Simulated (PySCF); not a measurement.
# C5H5ClO: a tour of settings

Aim: see how C5H5ClO (`Cc1ccc(Cl)o1`) answers to the choice of functional, basis, grid and SCF options.

Programs: PySCF 2.14.0, with density-fitted response routines of our own. Each step states its level of theory. These are calculated values for one molecule in the gas phase, unless marked as measured. Atoms are numbered from 0 throughout.

## (1) The starting structure

12 atoms, charge 0, multiplicity 1; geometry from: GFN2-xTB, altered.

Bonds of the start (Å): C0–C1 1.44, C1–C2 1.32, C2–C3 1.38, C3–C4 1.32, C4–Cl5 1.65, C4–O6 1.30, O6–C1 1.32, C0–H7 1.06, C0–H8 1.05, C0–H9 1.06, C2–H10 1.04, C3–H11 1.04.

## (2) Indirect couplings: KT2/6-311G**

Job settings and geometry (Å):

```
{"job": {"kind": "j", "xc": "KT2", "basis": "6-311G**", "scf": {"max_cycle": 62}}, "charge": 0, "multiplicity": 1}
C     -1.861607     0.294890     0.090014
C     -0.440665     0.067325     0.018785
C      0.296494    -1.004680     0.247781
C      1.606472    -0.641936     0.026371
C      1.558554     0.628841    -0.322250
Cl     2.756939     1.689906    -0.727268
O      0.332204     1.073251    -0.332365
H     -2.077263     1.057601     0.788349
H     -2.348580    -0.591552     0.382493
H     -2.233198     0.602530    -0.849714
H     -0.041474    -1.942336     0.539095
H      2.453285    -1.234504     0.113463
```

Level: KT2/6-311G** indirect spin-spin coupling, non-relativistic, gas phase.

Run with:

```bash
OMP_NUM_THREADS=1 python probes_run.py task.json out
```

The driver reads the jobs from task.json and runs them one after another.

The program printed:

```text
final grid: 105856 points
cycle   1  E = -736.8906469253  dE =  1.595e+00  |g| = 7.244e-01  |ddm| = 3.412e+00
cycle   2  E = -736.7529565133  dE =  1.377e-01  |g| = 1.064e+00  |ddm| = 1.370e+00
cycle   3  E = -736.9969596789  dE = -2.440e-01  |g| = 1.846e-01  |ddm| = 9.553e-01
cycle   4  E = -737.0043206582  dE = -7.361e-03  |g| = 6.252e-02  |ddm| = 2.152e-01
cycle   5  E = -737.0051085617  dE = -7.879e-04  |g| = 2.737e-02  |ddm| = 7.957e-02
cycle   6  E = -737.0052860662  dE = -1.775e-04  |g| = 5.025e-03  |ddm| = 2.693e-02
cycle   7  E = -737.0052913902  dE = -5.324e-06  |g| = 2.114e-03  |ddm| = 5.878e-03
cycle   8  E = -737.0052923077  dE = -9.176e-07  |g| = 8.441e-04  |ddm| = 2.641e-03
cycle   9  E = -737.0052924603  dE = -1.525e-07  |g| = 1.990e-04  |ddm| = 8.601e-04
cycle  10  E = -737.0052924701  dE = -9.796e-09  |g| = 6.301e-05  |ddm| = 2.653e-04
cycle  11  E = -737.0052924707  dE = -6.571e-10  |g| = 3.817e-05  |ddm| = 9.521e-05
cycle  12  E = -737.0052924710  dE = -3.015e-10  |g| = 2.339e-06  |ddm| = 3.113e-05
converged SCF energy = -737.0052924710

Indirect spin-spin couplings (Hz)
  i      j    bonds     total        FC       PSO       DSO        SD
  0 C    1 C    1     39.230    40.101    -1.168     0.297         -
  0 C    2 C    2      5.796     6.116    -0.282    -0.038         -
  0 C    3 C    3      1.583     1.636     0.043    -0.096         -
  0 C    4 C    3      2.840     2.900     0.034    -0.094         -
  0 C    6 O    2     -8.596    -9.014     0.424    -0.006         -
  0 C    7 H    1    111.499   109.458     1.218     0.823         -
  0 C    8 H    1    114.803   112.793     1.197     0.812         -
  0 C    9 H    1    111.501   109.460     1.218     0.823         -
  0 C   10 H    3      1.232     1.327     0.025    -0.120         -
  1 C    2 C    1     60.254    66.450    -6.542     0.346         -
  1 C    3 C    2      2.301     2.416    -0.149     0.034         -
  1 C    4 C    2      6.832     6.412     0.377     0.043         -
  1 C    6 O    1     28.772    23.236     5.731    -0.195         -
  1 C    7 H    2     -7.930    -7.947    -0.021     0.038         -
  1 C    8 H    2     -0.654    -0.541    -0.170     0.057         -
  1 C    9 H    2     -7.919    -7.936    -0.020     0.037         -
  1 C   10 H    2     10.402    11.678    -0.955    -0.321         -
  1 C   11 H    3      7.773     7.974     0.383    -0.584         -
  2 C    3 C    1     42.239    45.807    -3.869     0.301         -
  2 C    4 C    2      7.609     7.380     0.165     0.063         -
  2 C    6 O    2      2.697     1.479     1.211     0.007         -
  2 C    7 H    3      1.485     1.575     0.273    -0.364         -
  2 C    8 H    3      2.443     2.661    -0.305     0.087         -
  2 C    9 H    3      1.492     1.582     0.274    -0.364         -
  2 C   10 H    1    152.993   151.268     0.569     1.156         -
  2 C   11 H    2      3.040     3.711    -0.279    -0.392         -
  3 C    4 C    1     73.251    78.418    -5.562     0.395         -
  3 C    6 O    2      0.772    -0.355     1.119     0.008         -
  3 C    7 H    4     -0.860    -0.739     0.234    -0.354         -
  3 C    8 H    4      0.295     0.386     0.218    -0.309         -
  3 C    9 H    4     -0.860    -0.740     0.235    -0.355         -
  3 C   10 H    2      3.796     4.497    -0.331    -0.370         -
  3 C   11 H    1    156.939   155.184     0.565     1.190         -
  4 C    6 O    1     27.994    22.325     5.885    -0.215         -
  4 C    7 H    4     -0.635    -0.633     0.294    -0.296         -
  4 C    8 H    4      1.092     1.191     0.277    -0.376         -
  4 C    9 H    4     -0.636    -0.634     0.295    -0.297         -
  4 C   10 H    3     11.256    11.344     0.445    -0.534         -
  4 C   11 H    2      6.891     7.806    -0.697    -0.218         -
  6 O    7 H    3     -0.265    -0.315     0.099    -0.049         -
  6 O    8 H    3    -10.204   -10.436    -0.029     0.261         -
  6 O    9 H    3     -0.244    -0.295     0.099    -0.048         -
  6 O   10 H    3     -1.594    -1.998     0.043     0.362         -
  6 O   11 H    3     -1.447    -1.782    -0.027     0.362         -
  7 H    8 H    2    -15.329   -15.124     2.676    -2.882         -
  7 H    9 H    2    -18.705   -18.570     2.562    -2.697         -
  7 H   10 H    4     -2.033    -1.796     1.116    -1.353         -
  7 H   11 H    5      0.184     0.448     1.242    -1.505         -
  8 H    9 H    2    -15.339   -15.134     2.676    -2.882         -
  9 H   10 H    4     -2.034    -1.797     1.115    -1.352         -
  9 H   11 H    5      0.184     0.448     1.243    -1.507         -
 10 H   11 H    3      3.789     3.988     0.797    -0.996         -
```

It took 15 s on 1 thread of AMD EPYC 9R14, shared host; peak memory 0.49 GiB.

All coordinates were scaled by 0.97, so these values belong to a distorted geometry and are kept out of the summary.

## (3) Ultraviolet spectrum: CAM-B3LYP/def2-SVPD

Job settings and geometry (Å):

```
{"job": {"kind": "uv", "xc": "CAM-B3LYP", "basis": "def2-SVPD", "nstates": 3, "ntriplets": 0, "tda": false, "scf": {"aux": "def2-qzvpp-jkfit", "conv": 1e-08}}, "charge": 0, "multiplicity": 1}
C     -1.919182     0.304010     0.092798
C     -0.454294     0.069407     0.019366
C      0.305664    -1.035753     0.255444
C      1.656157    -0.661790     0.027187
C      1.606757     0.648290    -0.332217
Cl     2.842205     1.742171    -0.749761
O      0.342478     1.106444    -0.342644
H     -2.141508     1.090310     0.812731
H     -2.421216    -0.609847     0.394323
H     -2.302266     0.621165    -0.875994
H     -0.042757    -2.002408     0.555768
H      2.529160    -1.272685     0.116972
```

Method: TDDFT CAM-B3LYP/def2-SVPD, vertical, gas phase, core orbitals frozen in the response.

The program printed:

```text
final grid: 105856 points
cycle   1  E = -728.4318236849  dE =  1.508e+00  |g| = 5.349e-01  |ddm| = 7.213e+00
cycle   2  E = -728.4220377447  dE =  9.786e-03  |g| = 6.237e-01  |ddm| = 1.910e+00
cycle   3  E = -728.4978157303  dE = -7.578e-02  |g| = 5.198e-02  |ddm| = 1.104e+00
cycle   4  E = -728.4983272182  dE = -5.115e-04  |g| = 2.981e-02  |ddm| = 1.546e-01
cycle   5  E = -728.4985196431  dE = -1.924e-04  |g| = 9.330e-03  |ddm| = 6.911e-02
cycle   6  E = -728.4985411494  dE = -2.151e-05  |g| = 2.648e-03  |ddm| = 2.727e-02
cycle   7  E = -728.4985428664  dE = -1.717e-06  |g| = 9.584e-04  |ddm| = 4.909e-03
cycle   8  E = -728.4985430862  dE = -2.198e-07  |g| = 3.978e-04  |ddm| = 2.712e-03
cycle   9  E = -728.4985431305  dE = -4.428e-08  |g| = 1.127e-04  |ddm| = 8.472e-04
cycle  10  E = -728.4985431347  dE = -4.173e-09  |g| = 3.737e-05  |ddm| = 3.575e-04
converged SCF energy = -728.4985431347

Static polarisability (au): isotropic 74.181, principal 50.081 74.454 98.007

Singlet excitations
state   eV       nm        f      main configurations
  1   5.8543    211.8   0.28933   H->L 0.97
  2   6.1240    202.5   0.00129   H->L+1 0.84
  3   6.2283    199.1   0.00014   H->L+2 0.66, H->L+3 0.11
```

Run time: 14 s. Hardware: 1 thread of AMD EPYC 9R14, shared host; peak memory 0.87 GiB.

The orbitals next to the gap, with their largest atomic shares:

```tsv
orbital	eV	atoms
HOMO−3	-11.44	Cl5 65 %, C4 13 %, O6 11 %
HOMO−2	-10.78	Cl5 80 %, C4 9 %, C3 4 %
HOMO−1	-9.73	C2 28 %, C3 27 %, O6 21 %
HOMO	-7.61	C1 22 %, C4 22 %, Cl5 16 %
LUMO	1.13	C4 21 %, C1 17 %, O6 16 %
LUMO+1	1.33	C0 24 %, C2 14 %, H8 10 %
LUMO+2	1.64	Cl5 72 %, C4 14 %
```

With each of the 3 states as a Gaussian band of 0.4 eV half-width at 1/e, the curve within the window shown has maxima at 212 nm (ε 12,000) L/(mol cm). Beyond the last state computed it falls off for lack of states. The curve at chosen wavelengths:

```tsv
nm	ε (L/mol/cm)
190	707
192	1210
194	1940
196	2921
197	3505
199	4836
201	6319
203	7841
205	9267
207	10458
208	10927
210	11560
212	11749
214	11496
216	10852
218	9903
219	9346
221	8133
223	6872
225	5648
227	4521
229	3530
230	3092
232	2332
234	1722
236	1245
```

Ground-state properties from the same run:

```tsv
property	computed
dipole moment (D)	2.10
polarisability (Å³)	10.99
HOMO–LUMO gap (eV)	8.74
−ε(HOMO) (eV)	7.61
```

## (4) Spin-spin couplings: BHandHLYP/aug-cc-pVDZ

The job, as its differences from that of step 3:

```diff
@@ -1,2 +1,2 @@
-{"job": {"kind": "uv", "xc": "CAM-B3LYP", "basis": "def2-SVPD", "nstates": 3, "ntriplets": 0, "tda": false, "scf": {"aux": "def2-qzvpp-jkfit", "conv": 1e-08}}, "charge": 0, "multiplicity": 1}
+{"job": {"kind": "j", "xc": "BHandHLYP", "basis": "aug-cc-pVDZ", "scf": {"conv": 1e-11}, "grid": 4}, "charge": 0, "multiplicity": 1}
 C     -1.919182     0.304010     0.092798
```

Level: BHandHLYP/aug-cc-pVDZ indirect spin-spin coupling, non-relativistic, gas phase.

The program printed:

```text
final grid: 278536 points
cycle   1  E = -728.7544548147  dE =  1.652e+00  |g| = 5.021e-01  |ddm| = 1.187e+01
cycle   2  E = -728.7603618401  dE = -5.907e-03  |g| = 5.213e-01  |ddm| = 3.713e+00
cycle   3  E = -728.8151950144  dE = -5.483e-02  |g| = 5.768e-02  |ddm| = 1.472e+00
cycle   4  E = -728.8158903481  dE = -6.953e-04  |g| = 3.359e-02  |ddm| = 3.125e-01
cycle   5  E = -728.8161453877  dE = -2.550e-04  |g| = 8.210e-03  |ddm| = 1.122e-01
cycle   6  E = -728.8161605731  dE = -1.519e-05  |g| = 2.181e-03  |ddm| = 2.419e-02
cycle   7  E = -728.8161617222  dE = -1.149e-06  |g| = 6.509e-04  |ddm| = 6.390e-03
cycle   8  E = -728.8161618220  dE = -9.988e-08  |g| = 4.002e-04  |ddm| = 2.370e-03
cycle   9  E = -728.8161618642  dE = -4.212e-08  |g| = 8.930e-05  |ddm| = 1.273e-03
cycle  10  E = -728.8161618667  dE = -2.538e-09  |g| = 3.247e-05  |ddm| = 4.285e-04
cycle  11  E = -728.8161618670  dE = -3.356e-10  |g| = 9.689e-06  |ddm| = 1.310e-04
cycle  12  E = -728.8161618671  dE = -3.365e-11  |g| = 3.539e-06  |ddm| = 6.586e-05
cycle  13  E = -728.8161618671  dE = -4.320e-12  |g| = 9.193e-07  |ddm| = 1.412e-05
converged SCF energy = -728.8161618671

Indirect spin-spin couplings (Hz)
  i      j    bonds     total        FC       PSO       DSO        SD
  0 C    1 C    1    100.982   101.844    -1.124     0.262         -
  0 C    2 C    2     -6.440    -6.099    -0.306    -0.035         -
  0 C    3 C    3      3.443     3.508     0.020    -0.085         -
  0 C    4 C    3      1.886     1.982    -0.012    -0.084         -
  0 C    6 O    2     -7.263    -7.645     0.388    -0.005         -
  0 C    7 H    1    153.281   151.674     0.917     0.691         -
  0 C    8 H    1    151.367   149.770     0.915     0.682         -
  0 C    9 H    1    153.204   151.596     0.917     0.690         -
  0 C   10 H    3      1.429     1.523     0.015    -0.108         -
  0 C   11 H    4     -0.375    -0.250     0.253    -0.378         -
  1 C    2 C    1    158.984   166.463    -7.778     0.299         -
  1 C    3 C    2    -11.860   -11.856    -0.033     0.029         -
  1 C    4 C    2      4.039     3.554     0.447     0.038         -
  1 C    6 O    1      3.394    -2.539     6.111    -0.178         -
  1 C    7 H    2    -13.752   -13.739    -0.036     0.024         -
  1 C    8 H    2     -2.380    -2.199    -0.217     0.036         -
  1 C    9 H    2    -13.751   -13.738    -0.036     0.023         -
  1 C   10 H    2      4.646     6.129    -1.176    -0.307         -
  1 C   11 H    3      8.084     8.346     0.265    -0.526         -
  2 C    3 C    1    142.480   146.318    -4.104     0.265         -
  2 C    4 C    2     -8.704    -9.062     0.304     0.054         -
  2 C    6 O    2     -0.441    -1.512     1.067     0.004         -
  2 C    7 H    3      7.090     7.224     0.194    -0.328         -
  2 C    8 H    3      1.522     1.739    -0.291     0.074         -
  2 C    9 H    3      7.099     7.234     0.194    -0.329         -
  2 C   10 H    1    200.698   199.630     0.085     0.983         -
  2 C   11 H    2      2.415     3.171    -0.397    -0.360         -
  3 C    4 C    1    151.622   158.056    -6.774     0.339         -
  3 C    6 O    2     -2.086    -3.099     1.008     0.005         -
  3 C    7 H    4     -3.657    -3.517     0.176    -0.316         -
  3 C    9 H    4     -3.661    -3.521     0.176    -0.317         -
  3 C   10 H    2      2.308     3.085    -0.436    -0.341         -
  3 C   11 H    1    207.347   206.303     0.036     1.008         -
  4 C    6 O    1      2.266    -3.726     6.187    -0.195         -
  4 C    7 H    4      4.406     4.453     0.219    -0.266         -
  4 C    8 H    4      0.678     0.814     0.202    -0.338         -
  4 C    9 H    4      4.411     4.459     0.219    -0.267         -
  4 C   10 H    3      9.827     9.970     0.343    -0.486         -
  4 C   11 H    2      0.642     1.780    -0.919    -0.219         -
  6 O    7 H    3     -0.806    -0.848     0.083    -0.041         -
  6 O    8 H    3     -7.779    -8.034     0.021     0.234         -
  6 O    9 H    3     -0.787    -0.830     0.083    -0.041         -
  6 O   10 H    3     -2.042    -2.435     0.072     0.321         -
  6 O   11 H    3     -1.513    -1.847     0.013     0.321         -
  7 H    8 H    2    -15.143   -14.619     2.141    -2.666         -
  7 H    9 H    2    -18.262   -17.813     2.050    -2.499         -
  7 H   10 H    4     -2.718    -2.393     0.895    -1.219         -
  7 H   11 H    5      0.749     1.145     0.952    -1.348         -
  8 H    9 H    2    -15.148   -14.624     2.141    -2.666         -
  8 H   10 H    4      0.154    -0.121    -0.644     0.919         -
  9 H   10 H    4     -2.719    -2.395     0.894    -1.218         -
  9 H   11 H    5      0.750     1.146     0.953    -1.350         -
 10 H   11 H    3      2.333     2.587     0.661    -0.916         -
```

Run time: 38 s. Hardware: 1 thread of AMD EPYC 9R14, shared host; peak memory 0.93 GiB.

This basis has no tight s functions, so the Fermi-contact terms are rough.

A choice of the couplings up to four bonds, sorted by the number of bonds, with means over like pairs; isotopes 13C, 1H, 17O:

```tsv
pair	bonds	J (Hz)	Fermi contact (Hz)	dihedral (°)
C3–H11	1	207.3	206.3	–
C2–H10	1	200.7	199.6	–
C1–C2	1	159.0	166.5	–
C0–H7	1	152.6	151.0	–
C3–C4	1	151.6	158.1	–
C2–C3	1	142.5	146.3	–
C0–C1	1	101.0	101.8	–
C1–O6	1	3.4	-2.5	–
C4–O6	1	2.3	-3.7	–
H7–H8	2	-16.2	-15.7	–
C1–C3	2	-11.9	-11.9	–
C1–H7	2	-10.0	-9.9	–
C2–C4	2	-8.7	-9.1	–
C0–O6	2	-7.3	-7.6	–
C0–C2	2	-6.4	-6.1	–
C1–H10	2	4.6	6.1	–
C1–C4	2	4.0	3.6	–
C2–H11	2	2.4	3.2	–
C4–H10	3	9.8	10.0	180
C1–H11	3	8.1	8.3	180
C2–H7	3	5.2	5.4	–
C0–C3	3	3.4	3.5	-180
O6–H7	3	-3.1	-3.2	–
H10–H11	3	2.3	2.6	0
O6–H10	3	-2.0	-2.4	-180
C0–C4	3	1.9	2.0	180
O6–H11	3	-1.5	-1.8	-180
C4–H7	4	3.2	3.2	–
C3–H7	4	-2.4	-2.3	–
H7–H10	4	-1.8	-1.6	–
```

The spin-dipole term was not solved, so all couplings lack that part.

The response was solved for the nuclei of C, H alone, so couplings that need other nuclei can be missing.

Quadrupole couplings from the field gradients of the same density:

```tsv
atom	isotope	eQq/h (MHz)	η
Cl5	35Cl	-70.6	0.03
O6	17O	-8.530	0.19
```

## (5) Indirect couplings: B3LYP/6-31G*

The job, as its differences from that of step 4:

```diff
@@ -1,2 +1,2 @@
-{"job": {"kind": "j", "xc": "BHandHLYP", "basis": "aug-cc-pVDZ", "scf": {"conv": 1e-11}, "grid": 4}, "charge": 0, "multiplicity": 1}
+{"job": {"kind": "j", "xc": "B3LYP", "basis": "6-31G*", "scf": {"conv": 1e-11}, "grid": 4}, "charge": 0, "multiplicity": 1}
 C     -1.919182     0.304010     0.092798
```

Level: B3LYP/6-31G* indirect spin-spin coupling, non-relativistic, gas phase.

The program printed:

```text
final grid: 278536 points
cycle   1  E = -728.8508585002  dE =  1.315e+00  |g| = 5.738e-01  |ddm| = 3.675e+00
cycle   2  E = -728.7881136735  dE =  6.274e-02  |g| = 8.008e-01  |ddm| = 1.076e+00
cycle   3  E = -728.9231079778  dE = -1.350e-01  |g| = 1.051e-01  |ddm| = 6.636e-01
cycle   4  E = -728.9256318755  dE = -2.524e-03  |g| = 3.958e-02  |ddm| = 1.454e-01
cycle   5  E = -728.9259601033  dE = -3.282e-04  |g| = 1.524e-02  |ddm| = 4.730e-02
cycle   6  E = -728.9260106205  dE = -5.052e-05  |g| = 3.424e-03  |ddm| = 1.536e-02
cycle   7  E = -728.9260132988  dE = -2.678e-06  |g| = 9.767e-04  |ddm| = 4.004e-03
cycle   8  E = -728.9260134966  dE = -1.978e-07  |g| = 4.251e-04  |ddm| = 1.336e-03
cycle   9  E = -728.9260135399  dE = -4.328e-08  |g| = 9.349e-05  |ddm| = 4.549e-04
cycle  10  E = -728.9260135420  dE = -2.124e-09  |g| = 2.226e-05  |ddm| = 1.162e-04
cycle  11  E = -728.9260135421  dE = -8.185e-11  |g| = 1.406e-05  |ddm| = 3.565e-05
cycle  12  E = -728.9260135421  dE = -4.638e-11  |g| = 1.567e-06  |ddm| = 1.422e-05
cycle  13  E = -728.9260135421  dE =  4.547e-13  |g| = 7.689e-07  |ddm| = 2.885e-06
converged SCF energy = -728.9260135421

Indirect spin-spin couplings (Hz)
  i      j    bonds     total        FC       PSO       DSO        SD
  0 C    1 C    1     65.901    66.705    -1.067     0.263         -
  0 C    2 C    2      3.584     3.873    -0.253    -0.035         -
  0 C    3 C    3      2.266     2.313     0.039    -0.086         -
  0 C    4 C    3      2.832     2.898     0.018    -0.085         -
  0 C    6 O    2     -7.278    -7.611     0.338    -0.005         -
  0 C    7 H    1    146.766   145.097     0.945     0.724         -
  0 C    8 H    1    148.011   146.352     0.943     0.716         -
  0 C    9 H    1    146.764   145.096     0.945     0.724         -
  0 C   10 H    3      1.093     1.169     0.029    -0.106         -
  1 C    2 C    1     93.421   100.044    -6.921     0.298         -
  1 C    3 C    2     -0.630    -0.612    -0.047     0.029         -
  1 C    4 C    2      5.242     4.697     0.508     0.037         -
  1 C    6 O    1     11.494     5.974     5.700    -0.180         -
  1 C    7 H    2    -10.020    -9.971    -0.084     0.035         -
  1 C    8 H    2     -0.112     0.014    -0.175     0.049         -
  1 C    9 H    2    -10.015    -9.966    -0.083     0.034         -
  1 C   10 H    2      5.545     6.856    -1.013    -0.298         -
  1 C   11 H    3      6.425     6.707     0.241    -0.523         -
  2 C    3 C    1     76.487    80.093    -3.870     0.264         -
  2 C    4 C    2      3.284     2.942     0.288     0.053         -
  2 C    6 O    2      0.308    -0.759     1.064     0.004         -
  2 C    7 H    3      5.400     5.548     0.178    -0.326         -
  2 C    8 H    3      1.889     2.108    -0.298     0.079         -
  2 C    9 H    3      5.403     5.551     0.178    -0.327         -
  2 C   10 H    1    169.322   168.123     0.160     1.039         -
  2 C   11 H    2      1.410     2.175    -0.412    -0.353         -
  3 C    4 C    1    105.054   110.616    -5.900     0.339         -
  3 C    6 O    2     -1.241    -2.233     0.988     0.004         -
  3 C    7 H    4     -1.840    -1.695     0.171    -0.316         -
  3 C    9 H    4     -1.844    -1.699     0.171    -0.316         -
  3 C   10 H    2      2.104     2.880    -0.442    -0.334         -
  3 C   11 H    1    173.149   171.944     0.140     1.065         -
  4 C    6 O    1      9.672     4.051     5.818    -0.197         -
  4 C    7 H    4      2.441     2.496     0.209    -0.265         -
  4 C    8 H    4      1.038     1.183     0.192    -0.337         -
  4 C    9 H    4      2.444     2.500     0.210    -0.266         -
  4 C   10 H    3      8.903     9.060     0.326    -0.483         -
  4 C   11 H    2      2.473     3.464    -0.781    -0.210         -
  6 O    7 H    3     -0.605    -0.646     0.084    -0.043         -
  6 O    8 H    3     -7.536    -7.775     0.007     0.232         -
  6 O    9 H    3     -0.585    -0.626     0.084    -0.042         -
  6 O   10 H    3     -1.322    -1.723     0.084     0.318         -
  6 O   11 H    3     -1.039    -1.382     0.026     0.317         -
  7 H    8 H    2    -15.958   -14.832     1.452    -2.578         -
  7 H    9 H    2    -19.022   -18.060     1.447    -2.410         -
  7 H   10 H    4     -2.282    -1.760     0.678    -1.201         -
  8 H    9 H    2    -15.961   -14.835     1.452    -2.578         -
  8 H   10 H    4      0.304     0.033    -0.663     0.934         -
  8 H   11 H    5     -0.181     0.245     0.685    -1.110         -
  9 H   10 H    4     -2.285    -1.762     0.678    -1.200         -
 10 H   11 H    3      3.070     3.535     0.416    -0.881         -
```

Wall time 15 s (1 thread of AMD EPYC 9R14, shared host); peak memory 0.71 GiB.

The basis is not made for couplings: without tight functions at the nuclei these values are rough.

This run: J(C3,H11) 173.1 Hz, J(C2,H10) 169.3 Hz, J(C0,H7) 147.2 Hz (means over like pairs).

(Part 1 of 2 ends here.)
